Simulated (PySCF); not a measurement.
**BeI₃⁻: singlet, from a T-shaped start**

Where does singlet BeI₃⁻ go from a T-shaped start, is the end point a minimum, and what are its modes, charges and moments?

Computed with PySCF 2.14.0. Level: PBE0, basis Be def2-SVPD, I def2-SVPD with ECP28, scalar-relativistic core potentials, no spin–orbit coupling, density fitting.

**1. Starting geometry**

4 atoms, charge -1, spin multiplicity 1.

Bond lengths: Be1–I2 2.350 Å, Be1–I3 2.350 Å, Be1–I4 2.350 Å. Angles: I2–Be1–I3 88.0°, I2–Be1–I4 88.0°, I3–Be1–I4 176.0°.

```xyz
4
charge -1 multiplicity 1
Be    0.0000    0.0000   -0.8186
I     0.0000    0.0000    1.5314
I     2.3486    0.0000   -0.7366
I    -2.3486    0.0000   -0.7366
```

**2. T-shaped start, singlet: relaxation**

The steps below are one call of a driver around PySCF. For each, scf.py gives the equivalent set-up of the SCF; relaxations use the driver's own optimiser. Before each start the driver seeks the lowest SCF state from one or more starting densities and follows internal instabilities, so scf.py alone need not reach the same state.

The program finds C2v symmetry in the start, which this walk keeps. The walk stops when the largest gradient is under 0.0003 Eh/bohr and the energy has settled too.

Input file scf.py:

```python
from pyscf import gto, scf, dft
mol = gto.M(atom='''
Be     0.000000     0.000000    -0.818622
I      0.000000     0.000000     1.531378
I      2.348600    -0.000000    -0.736622
I     -2.348600     0.000000    -0.736622''',
    basis={'Be': 'def2-SVPD', 'I': 'def2-SVPD'},
    ecp={'I': 'def2-SVPD'},
    charge=-1, spin=0)
mf = dft.RKS(mol, xc='PBE0')
mf.grids.atom_grid = (50, 194)
aux = {'Be': 'def2-universal-JKFIT', 'I': 'def2-universal-JKFIT'}
mf = mf.density_fit(auxbasis=aux)
mf.kernel()
```

The runs that follow: Vibrations and properties at this point.

Q: Predict the outcome of this session. Wanted: minimum; geometry; wavenumbers; dipole moment; highest occupied, lowest empty level; polar-tensor charge of Be1; zero-point energy.

**Answer**, as computed:

| quantity | value |
| --- | --- |
| minimum | singlet, D3h |
| geometry | Be–I 2.322 Å (×3); I–Be–I 120.0° (×3) |
| wavenumbers (cm⁻¹) | 71 (e'), 138 (a1'), 252 (a2''), 564 (e') |
| dipole moment (centre of mass) | 0.00 D |
| highest occupied, lowest empty level | -3.00, 3.10 eV |
| polar-tensor charge of Be1 | +0.99 e |
| zero-point energy | 9.9 kJ/mol |
| entropy at 298.15 K | 364.1 J/(mol K) |

From C2v at the start the molecule goes to a D3h minimum. The strongest infrared band lies at 564 cm⁻¹ (e'). Only this shape and spin were tried, so other structures or states may lie lower. Modes under about 90 cm⁻¹ are uncertain by tens of cm⁻¹. Spin–orbit coupling is left out.

Timing: of two of the runs behind this (PySCF; inputs of 4 atoms), the shorter took 23 s of wall time and the longer 33 s, on 4 threads (processor not recorded).
